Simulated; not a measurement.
# Zn2CdS3: what a guessed cell relaxes into

Where does this trial cell of Zn2CdS3 go when cell and atoms are let free?

Computed with an electronic-structure code (DFT PBE, scalar-relativistic, plane waves, PAW, unless a step's input says otherwise).

## Step 1: Starting point

It takes space group P3m1 (No. 156, trigonal). Conventional cell: a = 3.882 Å, b = 3.882 Å, c = 9.510 Å, α = 90.00°, β = 90.00°, γ = 120.00°. Zn (site symmetry 3m) has 4 S at 2.38 Å as nearest neighbours. Cd (site symmetry 3m) is surrounded by 4 S at 2.38 Å. S (site symmetry 3m) is surrounded by 3 Cd at 2.38 Å and 1 Zn at 2.38 Å. S (site symmetry 3m) has 3 Zn at 2.38 Å and 1 Cd at 2.38 Å as nearest neighbours. S (site symmetry 3m) is surrounded by 4 Zn at 2.38 Å.

As a file:

```cif
data_structure
_symmetry_space_group_name_H-M 'P 1'
_symmetry_Int_Tables_number 1
_cell_length_a 3.8824
_cell_length_b 3.8824
_cell_length_c 9.5100
_cell_angle_alpha 90.000
_cell_angle_beta 90.000
_cell_angle_gamma 120.000
_cell_volume 124.14
loop_
_atom_site_label
_atom_site_type_symbol
_atom_site_fract_x
_atom_site_fract_y
_atom_site_fract_z
_atom_site_occupancy
Zn1 Zn 0.00000 0.00000 0.00000 1
Zn2 Zn 0.66667 0.33333 0.33333 1
Cd1 Cd 0.33333 0.66667 0.66667 1
S1 S 0.00000 0.00000 0.75000 1
S2 S 0.33333 0.66667 0.41667 1
S3 S 0.66667 0.33333 0.08333 1
```

The start is an ordering of an alloy on its end members' structure types: elements ordered on the sites of the CdS type, Zn/Cd on Cd (P3m1, No. 156).

## Step 2: The guess as it stands, on a coarse mesh

The input, input.yaml:

```yaml
crystal:
  lattice:
    - [3.88242219, 0.0, 0.0]
    - [-1.9412111, 3.36227625, 0.0]
    - [0.0, 0.0, 9.50995334]
  atoms:
    - { symbol: Zn, position: [0.0, 0.0, 0.0] }
    - { symbol: Zn, position: [0.66666667, 0.33333333, 0.33333333] }
    - { symbol: Cd, position: [0.33333333, 0.66666667, 0.66666667] }
    - { symbol: S, position: [0.0, 0.0, 0.75] }
    - { symbol: S, position: [0.33333333, 0.66666667, 0.41666667] }
    - { symbol: S, position: [0.66666667, 0.33333333, 0.08333333] }
basis:
  ecutwfc: 420
kpoints:
  mp_grid: { grid: [6, 6, 2] }
hamiltonian:
  xc: pbe
scf:
  occupations: { method: gaussian, width: 0.1 }
  lower_state_search: "off"
output:
  forces: true
  stress: true
  eigenvalues: true
```

Run with:

```sh
$ dft run input.yaml --threads 1 --pin off --max-ram 2560MiB --backend cpu --events-out ev --progress --plain --runs-dir out
```

What it wrote, cut to the lines that bear on the results:

```text
Warning: RAYON_NUM_THREADS=1 ignored (pool sized by the plan → 1); use --threads N
[...]
Pseudopotentials: kind: paw
Pseudopotential: Zn, paw, valence charge 12, recommended cutoff 420 eV (normal), Zn.paw
Pseudopotential: Cd, paw, valence charge 20, recommended cutoff 420 eV (normal), Cd.paw
Pseudopotential: S, paw, valence charge 6, recommended cutoff 420 eV (normal), S.paw
Functional definition: PBE
[...]
Crystal: 6 atoms, lattice volume = 124.141 Å³
Basis set: ecut = 420 eV, 2515 PW (Γ), exchange–correlation on 54×54×128 points (8 copies of the dense FFT grid, shifted against one another)
Bands: 38, of which v1, the nominal top of the filled ones, is band 31 counted from 1 (30 counted from 0)
Symmetry: 6 space group operations
Space group: P3m1 (ITA 156), of the structure as read, at distance tolerance 5.0e-5 Å
k-points: 14 of 72 (time reversal used)
[...]
SCF iter   1: F=—  HF=-17602.733050 eV  |F-HF|=—  |Δ(HF+E_count)|=         —  Δρ=6.21e-4  dr2=1.31e-3  ethr=1.77e-3  ⟨swp⟩=6.5  Hψ=2117  notcnv=0
[...]
SCF iter   7: F=-17602.734390 eV  HF=-17602.734390 eV  |F-HF|=6.15e-8  |Δ(HF+E_count)|=   2.47e-7  Δρ=6.67e-6  dr2=5.77e-8  ethr=1.61e-10  ⟨swp⟩=6.4  Hψ=2200  notcnv=0
[...]
SCF converged after 7 iterations
Free energy (F): -17602.734390 eV
[...]
E sigma→0 (E₀):  -17602.734390 eV
Fermi energy:    7.637741 eV
[...]
--- Forces (eV/Å), atoms counted from 1 ---
  atom   1  Zn    -0.00000000     0.00000000    -0.00059454
  atom   2  Zn    -0.00000000     0.00000000    -0.12101087
  atom   3  Cd    -0.00000000    -0.00000000     0.09647792
  atom   4  S      0.00000000    -0.00000000     1.67347977
  atom   5  S      0.00000000     0.00000000    -1.64448150
  atom   6  S      0.00000000    -0.00000000    -0.00389634
[...]
--- Stress (GPa, compression-positive) ---
        5.769263      -0.000000       0.000000
       -0.000000       5.769263       0.000000
        0.000000       0.000000       5.630630
  P = ⅓ Tr σ = 5.7231 GPa (57.231 kbar)
--- Band table (eV; the first three rows and the last of 14) ---
[...]
```

Wall time 5.8 s (1 thread of Arm Neoverse V2, shared host); peak memory 0.35 GiB.

Read-out: pressure 5.7 GPa, largest force 1.67 eV/Å, gap on this mesh 1.67 eV. A cheap, loose relaxation comes first.

## Step 3: Rough relaxation on the coarse mesh

Changes to input.yaml since step 2:

```diff
@@ -25 +25,6 @@
   eigenvalues: true
+relax:
+  adjacent_minimum: "off"
+  f_tol: 0.04
+  max_steps: 70
+  cell: { stress_tol: 0.4 }
```

Run with:

```sh
$ dft run input.yaml --threads 1 --pin off --max-ram 2560MiB --backend cpu --events-out ev --progress --plain --runs-dir out
```

What it wrote:

```text
Warning: RAYON_NUM_THREADS=1 ignored (pool sized by the plan → 1); use --threads N
Engine: dft, aarch64-unknown-linux-gnu
[... 5 set-up lines as earlier in the session ...]
  parameter kappa = 0.804
  parameter beta = 0.06672455060314922
  exchange = pbe_x(kappa = kappa, mu = beta*pi^2/3)
  correlation = pbe_c(beta = beta)
Crystal: 6 atoms, lattice volume = 124.141 Å³
Basis set: ecut = 420 eV, 2515 PW (Γ), exchange–correlation on 54×54×128 points (8 copies of the dense FFT grid, shifted against one another)
Bands: 38, of which v1, the nominal top of the filled ones, is band 31 counted from 1 (30 counted from 0)
[... 2 set-up lines as earlier in the session ...]
k-points: 14 of 72 (time reversal used)
Non-local potential: Zn, projectors of the file, l = 0: 2, l = 1: 2, l = 2: 3, l = 3: 1
Non-local potential: Cd, projectors of the file, l = 0: 3, l = 1: 2, l = 2: 2, l = 3: 1
Non-local potential: S, projectors of the file, l = 0: 2, l = 1: 2, l = 2: 2
PAW form: soft (Blöchl's): semilocal exchange-correlation on the pseudo side does not see the compensation charge
PAW one-centre angular grid: Zn, 590 points (default); XC on 64 Gauss nodes
PAW one-centre angular grid: Cd, 590 points (default); XC on 64 Gauss nodes
PAW one-centre angular grid: S, 110 points (default); XC on 64 Gauss nodes
Initial density: superposition of atomic densities (neutral atoms: chi_scale 0, normalization atom), corrected by the library's trained network
Initial wavefunctions: pseudopotential atomic-orbital guess
Functional: x = pbe(κ = 0.804, μ = 0.2195149727645171), c = pbe(β = 0.06672455060314922)
SCF iter   1: F=—  HF=-17602.733053 eV  |F-HF|=—  |Δ(HF+E_count)|=         —  Δρ=6.21e-4  dr2=1.31e-3  ethr=1.77e-3  ⟨swp⟩=6.5  Hψ=2117  notcnv=0
preconditioner: auto → Resta (q_TF=auto, 2.430 Å⁻¹)  ε∞=5.8  [insulator: Δε(μ)=1.652 eV  Ē_g=11.148 eV  σ=0.100 eV  W_gap=1.00  n_scr=36 (ndim 8)  ℏωp=24.5 eV  f_vac=0.049  D(μ)=0.00/eV (n_scr^D=0)  ε∞_Penn≈5.8]
SCF iter   2: F=—  HF=-17602.734484 eV  |F-HF|=—  |Δ(HF+E_count)|=   1.43e-3  Δρ=4.69e-4  dr2=4.71e-4  ethr=2.11e-6  ⟨swp⟩=2.1  Hψ=1053  notcnv=0
SCF iter   3: F=—  HF=-17602.734525 eV  |F-HF|=—  |Δ(HF+E_count)|=   4.06e-5  Δρ=2.44e-4  dr2=1.17e-4  ethr=7.60e-7  ⟨swp⟩=2.0  Hψ=773  notcnv=0
SCF iter   4: F=—  HF=-17602.734505 eV  |F-HF|=—  |Δ(HF+E_count)|=   1.99e-5  Δρ=1.03e-4  dr2=2.15e-5  ethr=1.89e-7  ⟨swp⟩=2.0  Hψ=773  notcnv=0
SCF iter   5: F=—  HF=-17602.734390 eV  |F-HF|=—  |Δ(HF+E_count)|=   1.15e-4  Δρ=5.52e-5  dr2=7.45e-6  ethr=3.47e-8  ⟨swp⟩=2.3  Hψ=875  notcnv=0
SCF iter   6: F=—  HF=-17602.734390 eV  |F-HF|=—  |Δ(HF+E_count)|=   5.68e-7  Δρ=1.66e-5  dr2=4.64e-7  ethr=1.20e-8  ⟨swp⟩=2.3  Hψ=870  notcnv=0
SCF iter   7: F=-17602.734390 eV  HF=-17602.734390 eV  |F-HF|=6.15e-8  |Δ(HF+E_count)|=   2.46e-7  Δρ=6.66e-6  dr2=5.76e-8  ethr=1.61e-10  ⟨swp⟩=8.1  Hψ=2350  notcnv=0
SCF 1 converged in 7 iterations: F = -17602.734390 eV  dr2 = 5.76e-8
relax step   1: F+E_penalty+E_count = -17602.73439043 eV  Δ(F+E_penalty+E_count) = +0.000e0 eV  max|allowed force component| = 1.673e0 eV/Å  Δτ_max = 0.0000 Å  P = +5.723 GPa  Ω = 124.141 Å³  (7 SCF iters, dr2 threshold 1.00e-7 eV, accepted)
Crystal: 6 atoms, lattice volume = 130.863 Å³
Basis set: ecut = 420 eV, 2577 PW (Γ), exchange–correlation on 54×54×128 points (8 copies of the dense FFT grid, shifted against one another)
Initial density: handed on by an earlier stage of this run
Initial wavefunctions: those handed on with the density
iter 1 solved again at ethr=7.39e-5 eV; its pass at ethr=3.10e-3 eV (dr2=4.58e-2 eV) is discarded
SCF iter   1: F=—  HF=-17603.126571 eV  |F-HF|=—  |Δ(HF+E_count)|=         —  Δρ=7.43e-3  dr2=4.68e-2  ethr=7.39e-5  ⟨swp⟩=1.1  Hψ=2577  notcnv=0
preconditioner: auto → Resta (q_TF=auto, 2.409 Å⁻¹)  ε∞=5.8  [insulator: Δε(μ)=1.477 eV  Ē_g=10.897 eV  σ=0.100 eV  W_gap=1.00  n_scr=36 (ndim 8)  ℏωp=23.9 eV  f_vac=0.072  D(μ)=0.00/eV (n_scr^D=0)  ε∞_Penn≈5.8]
SCF iter   2: F=—  HF=-17603.119960 eV  |F-HF|=—  |Δ(HF+E_count)|=   6.61e-3  Δρ=3.92e-3  dr2=1.28e-2  ethr=7.39e-5  ⟨swp⟩=2.1  Hψ=869  notcnv=0
SCF iter   3: F=—  HF=-17603.119513 eV  |F-HF|=—  |Δ(HF+E_count)|=   4.47e-4  Δρ=1.03e-3  dr2=1.58e-3  ethr=2.07e-5  ⟨swp⟩=2.2  Hψ=817  notcnv=0
SCF iter   4: F=—  HF=-17603.119568 eV  |F-HF|=—  |Δ(HF+E_count)|=   5.57e-5  Δρ=7.20e-4  dr2=5.92e-4  ethr=2.56e-6  ⟨swp⟩=2.0  Hψ=801  notcnv=0
SCF iter   5: F=—  HF=-17603.119306 eV  |F-HF|=—  |Δ(HF+E_count)|=   2.62e-4  Δρ=1.96e-4  dr2=8.64e-5  ethr=9.56e-7  ⟨swp⟩=2.0  Hψ=890  notcnv=0
SCF iter   6: F=—  HF=-17603.119334 eV  |F-HF|=—  |Δ(HF+E_count)|=   2.83e-5  Δρ=8.08e-5  dr2=1.17e-5  ethr=1.39e-7  ⟨swp⟩=2.0  Hψ=854  notcnv=0
SCF iter   7: F=—  HF=-17603.119345 eV  |F-HF|=—  |Δ(HF+E_count)|=   1.06e-5  Δρ=2.05e-5  dr2=6.41e-7  ethr=1.89e-8  ⟨swp⟩=2.0  Hψ=882  notcnv=0
SCF iter   8: F=-17603.119346 eV  HF=-17603.119346 eV  |F-HF|=2.32e-7  |Δ(HF+E_count)|=   9.36e-7  Δρ=1.38e-5  dr2=1.79e-7  ethr=9.68e-10  ⟨swp⟩=8.6  Hψ=2424  notcnv=0
SCF 2 converged in 8 iterations: F = -17603.119346 eV  dr2 = 1.79e-7
relax step   2: F+E_penalty+E_count = -17603.11934557 eV  Δ(F+E_penalty+E_count) = -3.850e-1 eV  max|allowed force component| = 2.252e-1 eV/Å  Δτ_max = 0.1534 Å  P = +0.692 GPa  Ω = 130.863 Å³  energy of the carried Pulay correction = -2.281e-3 eV  (8 SCF iters, dr2 threshold 6.00e-7 eV, accepted)
Crystal: 6 atoms, lattice volume = 131.893 Å³
Basis set: ecut = 420 eV, 2589 PW (Γ), exchange–correlation on 54×54×128 points (8 copies of the dense FFT grid, shifted against one another)
iter 1 solved again at ethr=1.39e-6 eV; its pass at ethr=3.10e-3 eV (dr2=8.62e-4 eV) is discarded
SCF iter   1: F=—  HF=-17603.127370 eV  |F-HF|=—  |Δ(HF+E_count)|=         —  Δρ=1.11e-3  dr2=8.83e-4  ethr=1.39e-6  ⟨swp⟩=2.3  Hψ=2866  notcnv=0
preconditioner: auto → Resta (q_TF=auto, 2.406 Å⁻¹)  ε∞=5.8  [insulator: Δε(μ)=1.410 eV  Ē_g=10.847 eV  σ=0.100 eV  W_gap=1.00  n_scr=36 (ndim 8)  ℏωp=23.8 eV  f_vac=0.064  D(μ)=0.00/eV (n_scr^D=0)  ε∞_Penn≈5.8]
SCF iter   2: F=—  HF=-17603.127226 eV  |F-HF|=—  |Δ(HF+E_count)|=   1.44e-4  Δρ=5.98e-4  dr2=2.78e-4  ethr=1.39e-6  ⟨swp⟩=1.0  Hψ=532  notcnv=0
SCF iter   3: F=—  HF=-17603.127129 eV  |F-HF|=—  |Δ(HF+E_count)|=   9.72e-5  Δρ=9.61e-5  dr2=1.99e-5  ethr=4.48e-7  ⟨swp⟩=2.1  Hψ=880  notcnv=0
SCF iter   4: F=—  HF=-17603.127134 eV  |F-HF|=—  |Δ(HF+E_count)|=   5.54e-6  Δρ=7.90e-5  dr2=5.22e-6  ethr=3.21e-8  ⟨swp⟩=2.0  Hψ=870  notcnv=0
SCF iter   5: F=—  HF=-17603.127133 eV  |F-HF|=—  |Δ(HF+E_count)|=   1.33e-6  Δρ=3.30e-5  dr2=1.15e-6  ethr=8.41e-9  ⟨swp⟩=2.0  Hψ=826  notcnv=0
SCF iter   6: F=-17603.127133 eV  HF=-17603.127133 eV  |F-HF|=1.74e-7  |Δ(HF+E_count)|=   2.42e-8  Δρ=1.08e-5  dr2=1.58e-7  ethr=9.68e-10  ⟨swp⟩=5.9  Hψ=2288  notcnv=0
SCF 3 converged in 6 iterations: F = -17603.127133 eV  dr2 = 1.58e-7
relax step   3: F+E_penalty+E_count = -17603.12713290 eV  Δ(F+E_penalty+E_count) = -7.787e-3 eV  max|allowed force component| = 7.863e-2 eV/Å  Δτ_max = 0.0221 Å  P = +0.108 GPa  Ω = 131.893 Å³  energy of the carried Pulay correction = -2.620e-3 eV  (6 SCF iters, dr2 threshold 6.00e-7 eV, accepted)
Crystal: 6 atoms, lattice volume = 132.103 Å³
iter 1 solved again at ethr=5.69e-7 eV; its pass at ethr=3.10e-3 eV (dr2=3.53e-4 eV) is discarded
SCF iter   1: F=—  HF=-17603.127957 eV  |F-HF|=—  |Δ(HF+E_count)|=         —  Δρ=4.95e-4  dr2=3.40e-4  ethr=5.69e-7  ⟨swp⟩=2.4  Hψ=2374  notcnv=0
preconditioner: auto → Resta (q_TF=auto, 2.405 Å⁻¹)  ε∞=5.8  [insulator: Δε(μ)=1.412 eV  Ē_g=10.843 eV  σ=0.100 eV  W_gap=1.00  n_scr=36 (ndim 8)  ℏωp=23.7 eV  f_vac=0.063  D(μ)=0.00/eV (n_scr^D=0)  ε∞_Penn≈5.8]
SCF iter   2: F=—  HF=-17603.127774 eV  |F-HF|=—  |Δ(HF+E_count)|=   1.83e-4  Δρ=2.52e-4  dr2=9.36e-5  ethr=5.48e-7  ⟨swp⟩=1.6  Hψ=600  notcnv=0
SCF iter   3: F=—  HF=-17603.127757 eV  |F-HF|=—  |Δ(HF+E_count)|=   1.70e-5  Δρ=6.48e-5  dr2=1.04e-5  ethr=1.51e-7  ⟨swp⟩=2.0  Hψ=798  notcnv=0
SCF iter   4: F=—  HF=-17603.127757 eV  |F-HF|=—  |Δ(HF+E_count)|=   4.08e-7  Δρ=6.27e-5  dr2=4.84e-6  ethr=1.68e-8  ⟨swp⟩=2.0  Hψ=801  notcnv=0
SCF iter   5: F=—  HF=-17603.127755 eV  |F-HF|=—  |Δ(HF+E_count)|=   1.95e-6  Δρ=1.45e-5  dr2=3.89e-7  ethr=7.81e-9  ⟨swp⟩=2.0  Hψ=823  notcnv=0
SCF iter   6: F=-17603.127755 eV  HF=-17603.127755 eV  |F-HF|=2.86e-8  |Δ(HF+E_count)|=   9.89e-8  Δρ=5.23e-6  dr2=4.25e-8  ethr=6.23e-10  ⟨swp⟩=6.4  Hψ=2241  notcnv=0
SCF 4 converged in 6 iterations: F = -17603.127755 eV  dr2 = 4.25e-8
relax step   4: F+E_penalty+E_count = -17603.12775480 eV  Δ(F+E_penalty+E_count) = -6.219e-4 eV  max|allowed force component| = 3.093e-2 eV/Å  Δτ_max = 0.0082 Å  P = +0.033 GPa  Ω = 132.103 Å³  energy of the carried Pulay correction = -2.689e-3 eV  (6 SCF iters, dr2 threshold 3.86e-7 eV, accepted)
Basis set: ecut = 420 eV, 2589 PW (Γ), exchange–correlation on 54×54×144 points (8 copies of the dense FFT grid, shifted against one another)
Initial wavefunctions: pseudopotential atomic-orbital guess (no wavefunctions were taken with the density)
iter 1 solved again at ethr=2.48e-7 eV; its pass at ethr=3.10e-3 eV (dr2=1.54e-4 eV) is discarded
SCF iter   1: F=—  HF=-17603.124687 eV  |F-HF|=—  |Δ(HF+E_count)|=         —  Δρ=4.30e-4  dr2=9.16e-6  ethr=2.48e-7  ⟨swp⟩=3.0  Hψ=3537  notcnv=0
preconditioner: auto → Resta (q_TF=auto, 2.405 Å⁻¹)  ε∞=5.8  [insulator: Δε(μ)=1.421 eV  Ē_g=10.844 eV  σ=0.100 eV  W_gap=1.00  n_scr=36 (ndim 8)  ℏωp=23.7 eV  f_vac=0.064  D(μ)=0.00/eV (n_scr^D=0)  ε∞_Penn≈5.8]
SCF iter   2: F=—  HF=-17603.128986 eV  |F-HF|=—  |Δ(HF+E_count)|=   4.30e-3  Δρ=2.37e-4  dr2=8.97e-6  ethr=1.48e-8  ⟨swp⟩=2.0  Hψ=902  notcnv=0
SCF iter   3: F=—  HF=-17603.130253 eV  |F-HF|=—  |Δ(HF+E_count)|=   1.27e-3  Δρ=8.53e-5  dr2=3.80e-7  ethr=1.45e-8  ⟨swp⟩=2.0  Hψ=771  notcnv=0
SCF iter   4: F=—  HF=-17603.130485 eV  |F-HF|=—  |Δ(HF+E_count)|=   2.32e-4  Δρ=5.94e-6  dr2=3.48e-8  ethr=6.13e-10  ⟨swp⟩=2.0  Hψ=910  notcnv=0
SCF iter   5: F=—  HF=-17603.130485 eV  |F-HF|=—  |Δ(HF+E_count)|=   2.24e-8  Δρ=2.59e-6  dr2=4.60e-9  ethr=5.61e-11  ⟨swp⟩=2.0  Hψ=868  notcnv=0
SCF iter   6: F=-17603.130485 eV  HF=-17603.130485 eV  |F-HF|=3.16e-8  |Δ(HF+E_count)|=   2.84e-8  Δρ=1.25e-6  dr2=1.45e-9  ethr=6.19e-12  ⟨swp⟩=4.1  Hψ=1844  notcnv=0
SCF 5 converged in 6 iterations: F = -17603.130485 eV  dr2 = 1.45e-9
relax step   5: F+E_penalty+E_count = -17603.13048487 eV  Δ(F+E_penalty+E_count) = -2.730e-3 eV  max|allowed force component| = 3.089e-2 eV/Å  Δτ_max = 0.0000 Å  P = +0.029 GPa  Ω = 132.103 Å³  stress off target by 7.91e-2 GPa  SCF on the basis re-selected at this cell (its energy is not comparable with the rows above)  (6 SCF iters)
basis re-selected at this cell: Δ(F+E_penalty+E_count) = -2.730e-3 eV, ΔP = -0.004 GPa vs the last step (what re-selecting the basis moved, of the pressure what is left beyond the Pulay correction that the steps carried, after the strain that the cell walked since its last selection, with what the two solves' SCF thresholds leave and, on support functions, any second-order correction that the steps lacked; it is no measure of the basis error at this ecutwfc). The dense FFT grid was sized anew with the basis: this SCF ran on 27×27×72 points, the steps before it on 27×27×64, so part of this shift can come from that change (see relax.cell in the input reference). This SCF's stress stands 7.91e-2 GPa from its target on what of the cell is left free (relax.cell.stress_tol is 4.00e-1 GPa) and its largest allowed force component is 3.09e-2 eV/Å (relax.f_tol is 4.00e-2 eV/Å): within both
SCF converged after 6 iterations
Free energy (F): -17603.130485 eV
Harris-Foulkes:  -17603.130485 eV  (|F-HF|=3.16e-8)
Internal energy: -17603.130485 eV  (E = F + TS)
E sigma→0 (E₀):  -17603.130485 eV
Fermi energy:    6.685023 eV
--- Per-component energies (eV) ---
  E_band       = -515.465018
  E_kinetic    = 1086.256474
  E_local      = -8350.019021  (includes V_loc(G=0)·N_el)
  E_nonlocal   = 1348.663574
  E_hartree    = 3669.189929
  E_xc         = -741.345257
  E_vxc        = -586.420333  (∫ρ·V_xc dr)
  E_paw        = -9542.129778  (= ΣΔE_a)
  E_vpaw       = -1352.326828  (= ΣTr[D̂ρ^β])
  E_aug_tail   = -0.000693  (compensation charges beyond the density's cutoff)
  E_ewald      = -5073.745712
  E_smearing   = -0.000000  (= −TS)
  E_closure    = -0.000000  (closes the sum)
  Σ components = -17603.130485   (vs F -17603.130485, Δ=0.00e0)
--- Forces (eV/Å), atoms counted from 1 ---
  atom   1  Zn     0.00000000    -0.00000000    -0.00563997
  atom   2  Zn     0.00000000    -0.00000000     0.01196111
  atom   3  Cd     0.00000000    -0.00000000    -0.03089254
  atom   4  S      0.00000000     0.00000000     0.01639306
  atom   5  S     -0.00000000     0.00000000     0.01024516
  atom   6  S     -0.00000000     0.00000000    -0.00206765
  max |Σ_I F_I| component: 8.28e-7 eV/Å
--- Stress (GPa, compression-positive) ---
        0.004119      -0.000000      -0.000000
       -0.000000       0.004119       0.000000
       -0.000000       0.000000       0.079083
  P = ⅓ Tr σ = 0.0291 GPa (0.291 kbar)
--- Band table (eV; the first three rows and the last of 14) ---
  k-point 0: bands = ["-95.3756", "-56.4516", "-56.4516", "-56.4416", "-6.8402", "-6.3488", "-6.1659", "-1.7317", "-1.7317", "-1.6022", "-1.3273", "-1.3273", "-0.2993", "-0.2993", "-0.2674", "-0.2462", "-0.2462", "-0.1246", "0.0813", "0.0813", "0.1051", "0.1051", "2.0979", "2.2585", "5.0570", "5.0570", "5.3304", "5.3304", "5.7930", "5.9730", "5.9730", "7.3922", "8.7985", "9.3614", "11.9656", "12.2147", "12.2147", "12.6105"]
  k-point 1: bands = ["-95.3756", "-56.4516", "-56.4516", "-56.4416", "-6.7713", "-6.5247", "-6.0570", "-1.7317", "-1.7317", "-1.5898", "-1.3272", "-1.3272", "-0.3168", "-0.3037", "-0.3037", "-0.2426", "-0.2426", "0.0808", "0.0808", "0.1066", "0.1066", "0.1315", "1.0268", "4.1586", "4.2535", "4.9849", "4.9849", "5.4811", "5.4811", "5.8868", "5.8868", "8.4480", "8.6008", "9.1106", "11.5950", "12.3849", "12.3849", "12.5395"]
  k-point 2: bands = ["-95.3756", "-56.4519", "-56.4517", "-56.4416", "-6.6927", "-6.2494", "-6.0885", "-1.6841", "-1.6739", "-1.5542", "-1.3410", "-1.3211", "-0.2957", "-0.2660", "-0.2492", "-0.2177", "-0.2026", "-0.0971", "0.0782", "0.0828", "0.1074", "0.1119", "2.1502", "2.3110", "4.0342", "4.3606", "4.6639", "4.7912", "5.1789", "5.6378", "5.7117", "8.5217", "9.7359", "10.1591", "11.6187", "11.8512", "12.3609", "12.6904"]
  k-point 13: bands = ["-95.3756", "-56.4523", "-56.4522", "-56.4415", "-5.9449", "-5.9377", "-5.9162", "-1.6394", "-1.3951", "-1.3899", "-1.3427", "-1.0014", "-0.1826", "-0.1714", "-0.1597", "0.0238", "0.0313", "0.0546", "0.0780", "0.0971", "0.3115", "0.3588", "1.4053", "1.4215", "1.9376", "3.1828", "3.2946", "3.6938", "4.1584", "4.1754", "4.2022", "10.6834", "11.0382", "11.0649", "11.2525", "11.5857", "11.9449", "12.7817"]
--- Relaxed structure (4 steps of the walk, 4 accepted, 1 SCFs on fresh bases) ---
  F+E_penalty+E_count = -17603.13048487 eV   max|allowed force component| = 3.089e-2 eV/Å   (the final SCF, on the basis selected at the relaxed cell)
  cell:  # Å, volume = 132.1034 Å³
    - [3.952731316631545, 2.9390292745190463e-9, -4.778686884500537e-27]
    - [-1.9763656608610465, 3.4231657330677154, -5.56586772149198e-18]
    - [3.0596102875572803e-35, -1.5742651244673107e-17, 9.763123452564962]
  atoms:
    - { symbol: Zn, position: [-4.627551536845226e-19, -9.255103061771208e-19, 0.008841934444292252] }
    - { symbol: Zn, position: [0.6666666666666666, 0.3333333333333333, 0.3248440435179634] }
    - { symbol: Cd, position: [0.3333333333333333, 0.6666666666666666, 0.6625796438557483] }
    - { symbol: S, position: [-9.77579961751951e-19, -1.9551599209859396e-18, 0.7686787718452021] }
    - { symbol: S, position: [0.3333333333333333, 0.6666666666666666, 0.4011626980122124] }
    - { symbol: S, position: [0.6666666666666666, 0.3333333333333333, 0.0838929083245821] }
```

Run time: 34 s. Hardware: 1 thread of Arm Neoverse V2, shared host; peak memory 0.37 GiB.

The steps of the relaxation:

| step | E - E(step 1) (eV/cell) | largest force component (eV/Å) | pressure (GPa) | volume (Å³) |
| --- | --- | --- | --- | --- |
| 1 | 0.0000 | 1.6735 | 5.72 | 124.14 |
| 2 | -0.3850 | 0.2252 | 0.69 | 130.86 |
| 3 | -0.3927 | 0.0786 | 0.11 | 131.89 |
| 4 | -0.3934 | 0.0309 | 0.03 | 132.10 |
| 5 | -0.3961 | 0.0309 | 0.03 | 132.10 |

Step 1 is the start. Step 5 repeats the geometry before it on a plane-wave basis chosen anew for that cell, so its energy need not be comparable with the rows above.

|  | before | after | change |
| --- | --- | --- | --- |
| a (Å) | 3.882 | 3.953 | +1.8 % |
| b (Å) | 3.882 | 3.953 | +1.8 % |
| c (Å) | 9.510 | 9.763 | +2.7 % |
| volume (Å³/atom) | 20.69 | 22.02 | +6.4 % |
| shortest distance (Å) | 2.377 | 2.345 | -1.4 % |
| space group (0.01 Å) | P3m1 | P3m1 | same |

The run keeps the 6 symmetry operations of the start, so it could not have lowered the symmetry.

(Part 1 of 2 ends here.)
